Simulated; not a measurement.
**C2H5FSb: rigid scan of one bond length**

How does the energy of C2H5FSb change as one bond is stretched? Aim: a rigid scan of one bond length, for C2H5FSb, run from a script.

Computed with the Python package of the program. Level of theory: Hartree-Fock/def2-SVP.

## 1. The structure

Bond lengths: C1–Sb2 2.101 Å, Sb2–C3 2.151 Å, Sb2–F4 1.937 Å, C1–H5 1.166 Å, C1–H6 1.127 Å, C3–H7 1.057 Å, C3–H8 1.133 Å, C3–H9 1.172 Å. Angles: C1–Sb2–C3 90.5°, C1–Sb2–F4 93.8°, C3–Sb2–F4 91.8°, Sb2–C1–H5 110.4°, Sb2–C1–H6 113.6°, H5–C1–H6 105.8°, Sb2–C3–H7 112.2°, Sb2–C3–H8 108.4°, Sb2–C3–H9 110.1°, H7–C3–H8 112.1°, H7–C3–H9 108.4°, H8–C3–H9 105.4°.

The script holds or builds the structure itself.

## 2. The code

Input file c2h5fsb_scan.py:

```python
"""Potential curve of C2H5FSb along one bond."""

import dft
import numpy as np


def main() -> None:
    mol = (
        dft.Crystal.molecule()
        .atom("C", [-0.7804, 1.3645, -0.5309])
        .atom("Sb", [0.697, -0.0364, -1.05])
        .atom("C", [0.557, -0.9326, 0.9009])
        .atom("F", [-0.5761, -1.2967, -1.7874])
        .atom("H", [-1.1878, 1.8978, -1.4848])
        .atom("H", [-0.4057, 2.1861, 0.1433])
        .atom("H", [-0.4452, -1.1026, 1.1916])
        .atom("H", [1.1674, -1.8866, 0.9])
        .atom("H", [1.0622, -0.2399, 1.7002])
    )

    symbols = [site.symbol for site in mol.cartesian_sites]
    start = np.array([site.position_ang for site in mol.cartesian_sites])
    axis = (start[3] - start[1]) / np.linalg.norm(start[3] - start[1])
    moving = [3]
    lengths, energies = [1.705, 1.782, 1.86, 1.937, 2.015, 2.092, 2.17, 2.286], []
    for length in lengths:
        xyz = start.copy()
        xyz[moving] += (length - np.linalg.norm(start[3] - start[1])) * axis
        point = dft.Crystal.molecule()
        for symbol, place in zip(symbols, xyz):
            point = point.atom(symbol, place.tolist())
        job = (
            point.calculation()
            .basis(gaussian="def2-SVP")
            .functional("hf")
            .spin("collinear", total=1)
        )
        r = job.run(threads=1, pin="off").report
        energies.append(r["free_energy_ev"])
        print(f"r = {length:6.3f} A  E = {energies[-1]:.5f} eV  <S^2> = {abs(r['mean_field']['state']['spin_squared']):.3f}")

    # quartic fit about the minimum
    fit = np.polynomial.Polynomial.fit(lengths, np.array(energies) - min(energies), 4).convert()
    roots = [r.real for r in fit.deriv().roots() if abs(r.imag) < 1e-9 and fit.deriv(2)(r.real) > 0]
    r_e = min(roots, key=lambda r: abs(r - lengths[int(np.argmin(energies))]))
    print(f"minimum of the fit at {r_e:.4f} A, force constant {fit.deriv(2)(r_e):.2f} eV/A^2")


if __name__ == "__main__":
    main()
```

## 3. The calls as engine input

The package turns the script's settings into the engine's input (first run):

```yaml
crystal:
  periodic: [false, false, false]
  atoms:
    - { symbol: C, position_ang: [-0.7804, 1.3645, -0.5309] }
    - { symbol: Sb, position_ang: [0.697, -0.0364, -1.05] }
    - { symbol: C, position_ang: [0.557, -0.9326, 0.9009] }
    - { symbol: F, position_ang: [-0.4234784143502951, -1.1456129020545731, -1.6989991224113643] }
    - { symbol: H, position_ang: [-1.1878, 1.8978, -1.4848] }
    - { symbol: H, position_ang: [-0.4057, 2.1861, 0.1433] }
    - { symbol: H, position_ang: [-0.4452, -1.1026, 1.1916] }
    - { symbol: H, position_ang: [1.1674, -1.8866, 0.9] }
    - { symbol: H, position_ang: [1.0622, -0.2399, 1.7002] }
basis:
  gaussian:
    orbitals: def2-SVP
hamiltonian:
  xc: hf
magnetization:
  spin_polarized: true
  initial_magnetization: 1.0
```

## 4. Running it

Started as:

```bash
python c2h5fsb_scan.py
```

Output:

```text
r =  1.705 A  E = -11349.92863 eV  <S^2> = 0.765
r =  1.782 A  E = -11350.53844 eV  <S^2> = 0.765
r =  1.860 A  E = -11350.83720 eV  <S^2> = 0.765
r =  1.937 A  E = -11350.91256 eV  <S^2> = 0.765
r =  2.015 A  E = -11350.83624 eV  <S^2> = 0.766
r =  2.092 A  E = -11350.65969 eV  <S^2> = 0.767
r =  2.170 A  E = -11350.41463 eV  <S^2> = 0.768
r =  2.286 A  E = -11349.98146 eV  <S^2> = 0.772
minimum of the fit at 1.9315 A, force constant 26.18 eV/A^2
```

Run time: 25 s. Hardware: 1 thread of Arm Neoverse V1, shared host; peak memory 0.28 GiB.

## 5. What changed from run to run

The engine's inputs for some of the other runs:

Run 3, against run 1:

```diff
@@ -7 +7 @@
-    - { symbol: F, position_ang: [-0.4234784143502951, -1.1456129020545731, -1.6989991224113643] }
+    - { symbol: F, position_ang: [-0.5253400883821401, -1.2464504386049888, -1.7579990426305792] }
```

Run 4, against run 1:

```diff
@@ -7 +7 @@
-    - { symbol: F, position_ang: [-0.4234784143502951, -1.1456129020545731, -1.6989991224113643] }
+    - { symbol: F, position_ang: [-0.5759423393527986, -1.2965439245042276, -1.7873086804168987] }
```

Run 8, against run 1:

```diff
@@ -7 +7 @@
-    - { symbol: F, position_ang: [-0.4234784143502951, -1.1456129020545731, -1.6989991224113643] }
+    - { symbol: F, position_ang: [-0.8052953989470818, -1.5235910229306475, -1.9201536620717763] }
```

## 6. What each run gave

From the records of these 8 runs:

| run | distance (Å) | energy from run 4 (eV) | <S²> | SCF cycles | CPU time (s) |
| --- | --- | --- | --- | --- | --- |
| 1 | 1.71 | 0.9839 | 0.76 | 34 | 3 |
| 2 | 1.78 | 0.3741 | 0.76 | 34 | 3 |
| 3 | 1.86 | 0.0754 | 0.76 | 34 | 3 |
| 4 | 1.94 | 0.0000 | 0.77 | 39 | 3.2 |
| 5 | 2.02 | 0.0763 | 0.77 | 39 | 3.2 |
| 6 | 2.09 | 0.2529 | 0.77 | 34 | 3.1 |
| 7 | 2.17 | 0.4979 | 0.77 | 27 | 2.9 |
| 8 | 2.29 | 0.9311 | 0.77 | 24 | 2.7 |

## 7. Outcome

```
                        quantity     value
bond length at the fit's minimum  1.9315 Å
                   runs compared         8
                 range of energy  0.984 eV
      lowest point, distance (Å)      1.94
```

In words: The curve has its lowest point inside the range, at 1.94. The ends stand 0.984 and 0.931 eV above it. Reading the output:
- The rest of the molecule is held rigid at a force-field or estimated start geometry, and the basis set is modest; single-reference methods fail as a bond breaks.
- def2 sets replace the cores of elements past krypton by effective core potentials.
- The species is open-shell (spin multiplicity 2).
